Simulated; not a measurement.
# Zr2GaAs3: from a guess to a relaxed structure, part 3 of 3

The task: take a trial cell of Zr2GaAs3 to zero force and stress.

DFT PBE, scalar-relativistic, plane waves, PAW.

**4. Spin check on a coarse mesh**

File input.yaml:

```yaml
crystal:
  lattice:
    - [4.7187127708, 0.0, 0.0]
    - [-2.3593563854, 4.0865251326, 0.0]
    - [0.0, 0.0, 10.5665437879]
  atoms:
    - { symbol: Zr, position: [0.0, 0.0, 0.2366225647], spin: 1.0 }
    - { symbol: Zr, position: [0.0, 0.0, 0.7633774353], spin: 1.0 }
    - { symbol: Ga, position: [0.0, 0.0, 0.5] }
    - { symbol: As, position: [0.3333333333, 0.6666666667, 0.0] }
    - { symbol: As, position: [0.6666666667, 0.3333333333, 0.0] }
    - { symbol: As, position: [0.0, 0.0, 0.0] }
basis:
  ecutwfc: 420
kpoints:
  mp_grid: { grid: [6, 6, 2] }
hamiltonian:
  xc: pbe
scf:
  occupations: { method: gaussian, width: 0.1 }
  lower_state_search: "off"
output:
  forces: true
  stress: true
  eigenvalues: true
  populations: true
magnetization:
  spin_polarized: true
```

On the command line:

```
dft run input.yaml --threads 1 --pin off --max-ram 2560MiB --backend cpu --events-out ev --progress --plain --runs-dir out
```

Log, cut to the lines that bear on the results:

```text
[...]
SCF converged after 25 iterations
Magnetization: -0.0011 μB (40.9995 up, 41.0005 down)
Absolute magnetization: 0.0013 μB (∫|ρ↑−ρ↓|, with the PAW one-centre terms)
Spin contamination: 0.0000 ħ² per cell (⟨S²⟩ above its minimum at these occupations)
[...]
        0.000000       0.000000      -0.457840
  P = ⅓ Tr σ = -0.0355 GPa (-0.355 kbar)
--- Band table (eV; the first three rows and the last of 28) ---
[...]
--- Löwdin populations: 6 sites ---
  site symbol       q [e]    m [muB]
     0     Zr     11.4401    -0.0006
     1     Zr     11.4401    -0.0006
     2     Ga     13.5392    -0.0001
     3     As     15.1281     0.0001
     4     As     15.1281     0.0001
     5     As     14.9834     0.0000
  spilling = 0.004157 (of n_electrons = 82.000000)
```

Wall time 21 s (1 thread of INTEL XEON PLATINUM 8581C at 2.30GHz (Emerald Rapids), shared host); peak memory 0.65 GiB.

Site by site:

| atom | Löwdin electrons |
| --- | --- |
| Zr1 | 11.44 |
| Zr2 | 11.44 |
| Ga3 | 13.54 |
| As4 | 15.13 |
| As5 | 15.13 |
| As6 | 14.98 |

The Löwdin counts miss 0.34 of the 82 electrons, which the atomic orbitals do not span, so they are no charges.

The same cell is solved with trial moments on Zr. The largest site moment that stays is 0.00 μB and the cell's total 0.00 μB. The workflow keeps spin only above 0.25 μB on a site, so the next run goes without spin.

**5. Relaxation on the finer mesh**

The end of the coarse run is made exact in the group found at a tolerance of 0.06 Å and reduced to its primitive cell.

File input.yaml:

```yaml
crystal:
  lattice:
    - [4.7187127708, 0.0, 0.0]
    - [-2.3593563854, 4.0865251326, 0.0]
    - [0.0, 0.0, 10.5665437879]
  atoms:
    - { symbol: Zr, position: [0.0, 0.0, 0.2366225647] }
    - { symbol: Zr, position: [0.0, 0.0, 0.7633774353] }
    - { symbol: Ga, position: [0.0, 0.0, 0.5] }
    - { symbol: As, position: [0.3333333333, 0.6666666667, 0.0] }
    - { symbol: As, position: [0.6666666667, 0.3333333333, 0.0] }
    - { symbol: As, position: [0.0, 0.0, 0.0] }
basis:
  ecutwfc: 420
kpoints:
  mp_grid: { grid: [12, 12, 4] }
hamiltonian:
  xc: pbe
scf:
  occupations: { method: gaussian, width: 0.1 }
output:
  forces: true
  stress: true
  eigenvalues: true
  write_density: true
  write_potential: true
  elf: true
  volumetric_format: npy
relax:
  adjacent_minimum: "off"
  f_tol: 0.01
  max_steps: 80
  cell: { stress_tol: 0.05 }
```

On the command line:

```
dft run input.yaml --threads 1 --pin off --max-ram 2560MiB --backend cpu --events-out ev --progress --plain --runs-dir out
```

Log:

```text
Warning: RAYON_NUM_THREADS=1 ignored (pool sized by the plan → 1); use --threads N
[... 10 set-up lines as earlier in the session ...]
Crystal: 6 atoms, lattice volume = 203.756 Å³
Basis set: ecut = 420 eV, 4001 PW (Γ), exchange–correlation on 64×64×144 points (8 copies of the dense FFT grid, shifted against one another)
Bands: 50, of which v1, the nominal top of the filled ones, is band 41 counted from 1 (40 counted from 0)
[... 1 set-up line as earlier in the session ...]
Space group: P6/mmm (ITA 191), of the structure as read, at distance tolerance 5.9e-5 Å
k-points: 57 of 576
[... 10 set-up lines as earlier in the session ...]
SCF iter   1: F=—  HF=-26712.385639 eV  |F-HF|=—  |Δ(HF+E_count)|=         —  Δρ=6.97e-3  dr2=1.06e0  ethr=1.77e-3  ⟨swp⟩=6.2  Hψ=10433  notcnv=0
preconditioner: auto → LDOS  [metal: Δε(μ)=0.007 eV  Ē_g=8.264 eV  σ=0.100 eV  W_gap=0.04  n_scr=36 (ndim 8)  ℏωp=15.6 eV  f_vac=0.091  D(μ)=9.09/eV (n_scr^D=80)  β→1.0]
SCF iter   2: F=—  HF=-26712.288472 eV  |F-HF|=—  |Δ(HF+E_count)|=   9.72e-2  Δρ=3.52e-3  dr2=4.33e-2  ethr=1.30e-3  ⟨swp⟩=2.0  Hψ=3538  notcnv=0  defer=48
SCF iter   3: F=—  HF=-26712.291426 eV  |F-HF|=—  |Δ(HF+E_count)|=   2.95e-3  Δρ=1.42e-3  dr2=1.93e-2  ethr=5.28e-5  ⟨swp⟩=2.0  Hψ=4522  notcnv=0  defer=69
SCF iter   4: F=—  HF=-26712.289827 eV  |F-HF|=—  |Δ(HF+E_count)|=   1.60e-3  Δρ=5.77e-4  dr2=7.80e-4  ethr=2.35e-5  ⟨swp⟩=2.0  Hψ=4414  notcnv=0  defer=69
SCF iter   5: F=—  HF=-26712.289484 eV  |F-HF|=—  |Δ(HF+E_count)|=   3.44e-4  Δρ=2.12e-4  dr2=1.19e-4  ethr=9.51e-7  ⟨swp⟩=2.0  Hψ=5011  notcnv=0  defer=69
SCF iter   6: F=—  HF=-26712.289469 eV  |F-HF|=—  |Δ(HF+E_count)|=   1.43e-5  Δρ=8.09e-5  dr2=9.84e-6  ethr=1.46e-7  ⟨swp⟩=2.0  Hψ=3799  notcnv=0  defer=69
SCF iter   7: F=—  HF=-26712.289634 eV  |F-HF|=—  |Δ(HF+E_count)|=   1.65e-4  Δρ=2.91e-5  dr2=2.68e-6  ethr=1.20e-8  ⟨swp⟩=2.0  Hψ=4503  notcnv=0  defer=69
SCF iter   8: F=—  HF=-26712.289635 eV  |F-HF|=—  |Δ(HF+E_count)|=   7.80e-7  Δρ=9.83e-6  dr2=3.35e-7  ethr=3.27e-9  ⟨swp⟩=2.0  Hψ=3796  notcnv=0  defer=69
SCF iter   9: F=-26712.289635 eV  HF=-26712.289635 eV  |F-HF|=1.16e-8  |Δ(HF+E_count)|=   3.12e-8  Δρ=2.60e-6  dr2=2.34e-8  ethr=1.22e-10  ⟨swp⟩=13.6  Hψ=17831  notcnv=0
SCF 1 converged in 9 iterations: F = -26712.289635 eV  dr2 = 2.34e-8
relax step   1: F+E_penalty+E_count = -26712.28963485 eV  Δ(F+E_penalty+E_count) = +0.000e0 eV  max|allowed force component| = 1.431e-1 eV/Å  Δτ_max = 0.0000 Å  P = -0.065 GPa  Ω = 203.756 Å³  (9 SCF iters, dr2 threshold 1.00e-7 eV, accepted)
Crystal: 6 atoms, lattice volume = 202.705 Å³
Basis set: ecut = 420 eV, 3989 PW (Γ), exchange–correlation on 64×64×144 points (8 copies of the dense FFT grid, shifted against one another)
[... 2 set-up lines as earlier in the session ...]
iter 1 solved again at ethr=9.06e-5 eV; its pass at ethr=3.10e-3 eV (dr2=7.43e-2 eV) is discarded
SCF iter   1: F=—  HF=-26712.298763 eV  |F-HF|=—  |Δ(HF+E_count)|=         —  Δρ=1.82e-3  dr2=7.40e-2  ethr=9.06e-5  ⟨swp⟩=1.1  Hψ=9497  notcnv=0
preconditioner: auto → LDOS  [metal: Δε(μ)=0.008 eV  Ē_g=8.323 eV  σ=0.100 eV  W_gap=0.05  n_scr=36 (ndim 8)  ℏωp=15.6 eV  f_vac=0.084  D(μ)=9.39/eV (n_scr^D=80)  β→1.0]
SCF iter   2: F=—  HF=-26712.292852 eV  |F-HF|=—  |Δ(HF+E_count)|=   5.91e-3  Δρ=6.57e-4  dr2=2.25e-3  ethr=9.02e-5  ⟨swp⟩=1.6  Hψ=2892  notcnv=0
SCF iter   3: F=—  HF=-26712.292907 eV  |F-HF|=—  |Δ(HF+E_count)|=   5.53e-5  Δρ=2.60e-4  dr2=5.70e-4  ethr=2.75e-6  ⟨swp⟩=2.0  Hψ=3402  notcnv=0
SCF iter   4: F=—  HF=-26712.293053 eV  |F-HF|=—  |Δ(HF+E_count)|=   1.47e-4  Δρ=1.71e-4  dr2=5.18e-5  ethr=6.95e-7  ⟨swp⟩=2.0  Hψ=4515  notcnv=0
SCF iter   5: F=—  HF=-26712.293015 eV  |F-HF|=—  |Δ(HF+E_count)|=   3.81e-5  Δρ=4.83e-5  dr2=3.40e-6  ethr=6.32e-8  ⟨swp⟩=2.0  Hψ=4518  notcnv=0
SCF iter   6: F=-26712.293014 eV  HF=-26712.293014 eV  |F-HF|=2.30e-7  |Δ(HF+E_count)|=   1.09e-6  Δρ=1.21e-5  dr2=5.12e-7  ethr=7.32e-10  ⟨swp⟩=11.2  Hψ=23766  notcnv=0
SCF 2 converged in 6 iterations: F = -26712.293014 eV  dr2 = 5.12e-7
relax step   2: F+E_penalty+E_count = -26712.29301390 eV  Δ(F+E_penalty+E_count) = -3.379e-3 eV  max|allowed force component| = 2.995e-2 eV/Å  Δτ_max = 0.0140 Å  P = -0.076 GPa  Ω = 202.705 Å³  energy of the carried Pulay correction = +1.008e-4 eV  (6 SCF iters, dr2 threshold 6.00e-7 eV, accepted)
Crystal: 6 atoms, lattice volume = 202.278 Å³
Basis set: ecut = 420 eV, 3941 PW (Γ), exchange–correlation on 64×64×144 points (8 copies of the dense FFT grid, shifted against one another)
iter 1 solved again at ethr=4.49e-7 eV; its pass at ethr=3.10e-3 eV (dr2=3.68e-4 eV) is discarded
SCF iter   1: F=—  HF=-26712.293072 eV  |F-HF|=—  |Δ(HF+E_count)|=         —  Δρ=2.50e-4  dr2=3.67e-4  ethr=4.49e-7  ⟨swp⟩=2.5  Hψ=11786  notcnv=0
preconditioner: auto → LDOS  [metal: Δε(μ)=0.011 eV  Ē_g=8.321 eV  σ=0.100 eV  W_gap=0.06  n_scr=36 (ndim 8)  ℏωp=15.7 eV  f_vac=0.083  D(μ)=9.48/eV (n_scr^D=80)  β→1.0]
SCF iter   2: F=—  HF=-26712.293018 eV  |F-HF|=—  |Δ(HF+E_count)|=   5.32e-5  Δρ=7.77e-5  dr2=2.78e-5  ethr=4.47e-7  ⟨swp⟩=2.0  Hψ=3346  notcnv=0
SCF iter   3: F=—  HF=-26712.293171 eV  |F-HF|=—  |Δ(HF+E_count)|=   1.53e-4  Δρ=3.63e-5  dr2=5.17e-6  ethr=3.39e-8  ⟨swp⟩=2.0  Hψ=3791  notcnv=0
SCF iter   4: F=—  HF=-26712.293172 eV  |F-HF|=—  |Δ(HF+E_count)|=   1.05e-6  Δρ=3.41e-5  dr2=3.14e-6  ethr=6.30e-9  ⟨swp⟩=2.0  Hψ=3791  notcnv=0
SCF iter   5: F=—  HF=-26712.293171 eV  |F-HF|=—  |Δ(HF+E_count)|=   1.48e-6  Δρ=7.12e-6  dr2=1.72e-7  ethr=3.83e-9  ⟨swp⟩=2.0  Hψ=3858  notcnv=0
SCF iter   6: F=-26712.293171 eV  HF=-26712.293171 eV  |F-HF|=1.03e-8  |Δ(HF+E_count)|=   1.11e-8  Δρ=1.95e-6  dr2=1.57e-8  ethr=6.84e-11  ⟨swp⟩=8.2  Hψ=16630  notcnv=0
SCF 3 converged in 6 iterations: F = -26712.293171 eV  dr2 = 1.57e-8
relax step   3: F+E_penalty+E_count = -26712.29317066 eV  Δ(F+E_penalty+E_count) = -1.568e-4 eV  max|allowed force component| = 5.019e-3 eV/Å  Δτ_max = 0.0021 Å  P = +0.029 GPa  Ω = 202.278 Å³  energy of the carried Pulay correction = +1.419e-4 eV  (6 SCF iters, dr2 threshold 5.61e-8 eV, accepted)
Initial wavefunctions: pseudopotential atomic-orbital guess (no wavefunctions were taken with the density)
iter 1 solved again at ethr=2.92e-7 eV; its pass at ethr=3.10e-3 eV (dr2=2.39e-4 eV) is discarded
SCF iter   1: F=—  HF=-26712.292879 eV  |F-HF|=—  |Δ(HF+E_count)|=         —  Δρ=6.83e-6  dr2=3.31e-8  ethr=2.92e-7  ⟨swp⟩=3.1  Hψ=17994  notcnv=0
eigensolver tolerance schedule: the retry pair's looser diagonalisation over-reported the residual by 7237.78 of it (diagonalisation noise at 2.14 of the residual, at the tolerance the schedule requests for it); recorded, not acted on — ethr = c·dr2/N_el stays at c = 1.0e-1
preconditioner: auto → LDOS  [metal: Δε(μ)=0.012 eV  Ē_g=8.324 eV  σ=0.100 eV  W_gap=0.07  n_scr=36 (ndim 8)  ℏωp=15.7 eV  f_vac=0.084  D(μ)=9.45/eV (n_scr^D=80)  β→1.0]
SCF iter   2: F=—  HF=-26712.293028 eV  |F-HF|=—  |Δ(HF+E_count)|=   1.49e-4  Δρ=2.49e-6  dr2=1.38e-8  ethr=4.03e-11  ⟨swp⟩=2.9  Hψ=5752  notcnv=0
SCF iter   3: F=—  HF=-26712.293028 eV  |F-HF|=—  |Δ(HF+E_count)|=   1.55e-8  Δρ=1.24e-6  dr2=2.87e-9  ethr=1.68e-11  ⟨swp⟩=2.0  Hψ=5080  notcnv=0
SCF iter   4: F=—  HF=-26712.293028 eV  |F-HF|=—  |Δ(HF+E_count)|=   1.48e-9  Δρ=4.38e-7  dr2=1.08e-9  ethr=3.50e-12  ⟨swp⟩=2.0  Hψ=4903  notcnv=0
SCF iter   5: F=—  HF=-26712.293028 eV  |F-HF|=—  |Δ(HF+E_count)|=  1.16e-10  Δρ=2.84e-7  dr2=3.51e-10  ethr=1.31e-12  ⟨swp⟩=2.0  Hψ=4680  notcnv=0
SCF iter   6: F=-26712.293028 eV  HF=-26712.293028 eV  |F-HF|=2.91e-11  |Δ(HF+E_count)|=  2.18e-11  Δρ=7.01e-8  dr2=1.22e-11  ethr=1.00e-12  ⟨swp⟩=5.0  Hψ=12947  notcnv=0
SCF 4 converged in 6 iterations: F = -26712.293028 eV  dr2 = 1.22e-11
relax step   4: F+E_penalty+E_count = -26712.29302814 eV  Δ(F+E_penalty+E_count) = +1.425e-4 eV  max|allowed force component| = 5.109e-3 eV/Å  Δτ_max = 0.0000 Å  P = +0.029 GPa  Ω = 202.278 Å³  stress off target by 3.00e-2 GPa  SCF on the basis re-selected at this cell (its energy is not comparable with the rows above)  (6 SCF iters)
basis re-selected at this cell: Δ(F+E_penalty+E_count) = +1.425e-4 eV, ΔP = +0.000 GPa vs the last step (what re-selecting the basis moved, of the pressure what is left beyond the Pulay correction that the steps carried, after the strain that the cell walked since its last selection, with what the two solves' SCF thresholds leave and, on support functions, any second-order correction that the steps lacked; it is no measure of the basis error at this ecutwfc). This SCF's stress stands 3.00e-2 GPa from its target on what of the cell is left free (relax.cell.stress_tol is 5.00e-2 GPa) and its largest allowed force component is 5.11e-3 eV/Å (relax.f_tol is 1.00e-2 eV/Å): within both
SCF converged after 6 iterations
Free energy (F): -26712.293028 eV
Harris-Foulkes:  -26712.293028 eV  (|F-HF|=2.91e-11)
Internal energy: -26712.245794 eV  (E = F + TS)
E sigma→0 (E₀):  -26712.269411 eV
Entropy (-TS):   -0.047234 eV (-7.872 meV/atom)
Fermi energy:    6.327835 eV
--- Per-component energies (eV) ---
  E_band       = -1366.451335
  E_kinetic    = 1078.120770
  E_local      = -15621.347962  (includes V_loc(G=0)·N_el)
  E_nonlocal   = -1429.849965
  E_hartree    = 7568.221361
  E_xc         = -623.820199
  E_vxc        = -668.474860  (∫ρ·V_xc dr)
  E_paw        = -13393.955169  (= ΣΔE_a)
  E_vpaw       = 138.658104  (= ΣTr[D̂ρ^β])
  E_aug_tail   = -0.000049  (compensation charges beyond the density's cutoff)
  E_ewald      = -4289.614582
  E_smearing   = -0.047234  (= −TS)
  E_closure    = 0.000000  (closes the sum)
  Σ components = -26712.293028   (vs F -26712.293028, Δ=0.00e0)
--- Forces (eV/Å), atoms counted from 1 ---
  atom   1  Zr     0.00000000     0.00000000     0.00510851
  atom   2  Zr     0.00000000     0.00000000    -0.00510851
  atom   3  Ga     0.00000000    -0.00000000     0.00000000
  atom   4  As    -0.00000000     0.00000000     0.00000000
  atom   5  As     0.00000000    -0.00000000     0.00000000
  atom   6  As    -0.00000000     0.00000000     0.00000000
  max |Σ_I F_I| component: 5.78e-19 eV/Å
--- Stress (GPa, compression-positive) ---
        0.029991       0.000000       0.000000
       -0.000000       0.029991       0.000000
        0.000000       0.000000       0.027936
  P = ⅓ Tr σ = 0.0293 GPa (0.293 kbar)
--- Band table (eV; the first three rows and the last of 57) ---
  k-point 0: bands = ["-43.8409", "-43.8402", "-29.8826", "-29.8826", "-29.8516", "-29.8516", "-29.8093", "-29.8093", "-29.8083", "-29.7907", "-29.7907", "-29.7651", "-29.6724", "-29.6724", "-29.5349", "-29.5349", "-29.5234", "-21.9105", "-21.9105", "-21.9094", "-21.9094", "-21.6756", "-21.6743", "-8.5190", "-8.1881", "-8.1881", "-8.1380", "-8.1303", "-8.1303", "-2.0974", "-1.6151", "0.7330", "0.8178", "1.6537", "1.6537", "2.0431", "2.0431", "4.2760", "5.1373", "5.4076", "6.6099", "6.6099", "6.7290", "6.7290", "6.9110", "6.9110", "7.2101", "7.2101", "7.3116", "8.5660"]
  k-point 1: bands = ["-43.8408", "-43.8402", "-29.8826", "-29.8826", "-29.8516", "-29.8516", "-29.8093", "-29.8093", "-29.8083", "-29.7907", "-29.7907", "-29.7651", "-29.6724", "-29.6724", "-29.5349", "-29.5349", "-29.5234", "-21.9105", "-21.9105", "-21.9094", "-21.9094", "-21.6768", "-21.6731", "-8.5165", "-8.1881", "-8.1881", "-8.1407", "-8.1303", "-8.1303", "-2.0937", "-1.6151", "0.4319", "1.1786", "1.6544", "1.6544", "2.0431", "2.0431", "4.2947", "4.7721", "5.7691", "6.5767", "6.5767", "6.6047", "6.6047", "6.9173", "6.9173", "7.3114", "7.4660", "7.4660", "7.9952"]
  k-point 2: bands = ["-43.8408", "-43.8403", "-29.8826", "-29.8826", "-29.8516", "-29.8516", "-29.8093", "-29.8093", "-29.8083", "-29.7907", "-29.7907", "-29.7651", "-29.6724", "-29.6724", "-29.5349", "-29.5349", "-29.5234", "-21.9106", "-21.9106", "-21.9094", "-21.9094", "-21.6775", "-21.6724", "-8.5139", "-8.1881", "-8.1881", "-8.1433", "-8.1303", "-8.1303", "-2.0899", "-1.6151", "0.3027", "1.3724", "1.6551", "1.6551", "2.0431", "2.0431", "4.3944", "4.4602", "6.0313", "6.4807", "6.4807", "6.5997", "6.5997", "6.9233", "6.9233", "7.3113", "7.5995", "7.6878", "7.6878"]
  k-point 56: bands = ["-43.8405", "-43.8399", "-29.9063", "-29.8798", "-29.8798", "-29.8277", "-29.8117", "-29.8003", "-29.8003", "-29.7877", "-29.7809", "-29.7809", "-29.6644", "-29.6644", "-29.5352", "-29.5352", "-29.5237", "-21.9168", "-21.9168", "-21.9155", "-21.9155", "-21.6761", "-21.6704", "-8.1864", "-8.1864", "-8.1418", "-8.1314", "-8.1314", "-5.8787", "-5.5336", "-5.5336", "1.1191", "3.0882", "3.4357", "3.4357", "3.4699", "3.6263", "3.6263", "5.7980", "5.7980", "5.8958", "6.6853", "6.6853", "7.1574", "7.1574", "7.3728", "7.5338", "7.5338", "7.8654", "8.7811"]
--- Relaxed structure (3 steps of the walk, 3 accepted, 1 SCFs on fresh bases) ---
  F+E_penalty+E_count = -26712.29302814 eV   max|allowed force component| = 5.109e-3 eV/Å   (the final SCF, on the basis selected at the relaxed cell)
  cell:  # Å, volume = 202.2776 Å³
    - [4.698602591615921, 0.0, 0.0]
    - [-2.3493012958079604, 4.069109206626788, 0.0]
    - [0.0, 0.0, 10.579852840364165]
  atoms:
    - { symbol: Zr, position: [9.508970088174204e-36, 1.595505991260825e-36, 0.23775124071969933] }
    - { symbol: Zr, position: [-8.742103720798792e-36, -4.2955930533945274e-36, 0.7622487592803006] }
    - { symbol: Ga, position: [2.3031428225029037e-37, -8.591186106789056e-37, 0.5] }
    - { symbol: As, position: [0.3333333333333333, 0.6666666666666667, -2.7361887210513116e-20] }
    - { symbol: As, position: [0.6666666666666666, 0.3333333333333333, -2.7361887210513116e-20] }
    - { symbol: As, position: [6.377073497469558e-37, 8.591186106789058e-37, -2.7361887210513116e-20] }
```

Wall time 67 s (1 thread of INTEL XEON PLATINUM 8581C at 2.30GHz (Emerald Rapids), shared host); peak memory 0.78 GiB.

Step by step:

| step | E - E(step 1) (eV/cell) | largest force component (eV/Å) | pressure (GPa) | volume (Å³) |
| --- | --- | --- | --- | --- |
| 1 | 0.0000 | 0.1431 | -0.07 | 203.76 |
| 2 | -0.0034 | 0.0299 | -0.08 | 202.70 |
| 3 | -0.0035 | 0.0050 | 0.03 | 202.28 |
| 4 | -0.0034 | 0.0051 | 0.03 | 202.28 |

Step 1 is the start. Step 4 repeats the geometry before it on a plane-wave basis chosen anew for that cell, so its energy need not be comparable with the rows above.

|  | before | after | change |
| --- | --- | --- | --- |
| a (Å) | 4.719 | 4.699 | -0.4 % |
| b (Å) | 4.719 | 4.699 | -0.4 % |
| c (Å) | 10.567 | 10.580 | +0.1 % |
| volume (Å³/atom) | 33.96 | 33.71 | -0.7 % |
| shortest distance (Å) | 2.500 | 2.515 | +0.6 % |
| space group (0.01 Å) | P6/mmm | P6/mmm | same |

Forces and stress were held to the start's 24 operations: a distortion of lower symmetry was not tested.

Density in a lattice plane of the grid's cell (edges 4.70 and 10.58 Å, at 0.000 of the third edge), which holds Zr and Ga and As.

Ten even steps from ' ' (0.01 e/Å³) to '@' (46.44 e/Å³):
```
..                  
                    
                    
                    
                    
                    
                    
                    
                    
@@..              ..
                    
                    
                    
                    
                    
                    
                    
                    
..                  
##..              ..
```
Columns run along the first of these edges and rows up along the second, over one cell in 10 and 20 even steps from the bottom left corner. Atoms in the plane (fractional): Zr at (0.00, 0.24), Zr at (1.00, 0.76), Ga at (0.00, 0.50), As at (0.00, 1.00).

ELF in the same plane.

Ten even steps from ' ' (0.04) to '@' (0.81):
```
++##**::--==--::**##
%%##++::..::..::++##
++--..............--
##@@==  ..::..  ==@@
  %%**  ::==::  **%%
@@%%::  --==--  ::%%
--::::----::----::::
++**##++::..::++##**
..::--==..  ..==--::
==  ----..  ..----  
..::--==..  ..==--::
++**##++::..::++##**
--::::----::----::::
@@%%::  --==--  ::%%
  %%**  ::==::  **%%
##@@==  ..::..  ==@@
++--..............--
%%##++::..::..::++##
++##**::--==--::**##
==--**----==----**--
```
Columns run along the first of these edges and rows up along the second, over one cell in 10 and 20 even steps from the bottom left corner. Atoms in the plane (fractional): Zr at (0.00, 0.24), Zr at (1.00, 0.76), Ga at (0.00, 0.50), As at (0.00, 1.00).

Both are smooth fields of the valence electrons: close to the nuclei they are not physical.

The highest ELF values outside the cores: 0.76 in the shell around As, 0.8 Å from As; 0.72 beside As, off the lines to its neighbours, 1.0 Å from As; 0.62 beside Ga, off the lines to its neighbours, 1.3 Å from Ga.

**6. Summary of results**

The summary covers parts 1 to 3. Changes of volume or cell count from the first structure of part 1.

```
                              quantity                                                                        value
symmetry at the end (tolerance 0.05 Å)                                                 space group P6/mmm (No. 191)
                     conventional cell  a = 4.699 Å, b = 4.699 Å, c = 10.580 Å, α = 90.00°, β = 90.00°, γ = 120.00°
                                volume                                                                33.71 Å³/atom
              energy over the elements                                                                +1.14 eV/atom
                       gap on the mesh                                                                 none (metal)
```

The space group P6/mmm (No. 191) is kept, and the volume per atom grows by 65.5 % from the first guess. The formation energy is positive, so the separate elements lie lower. No finished test with a distortion of lower symmetry is shown, so the end may be a saddle point. Other magnetic orders were not searched.
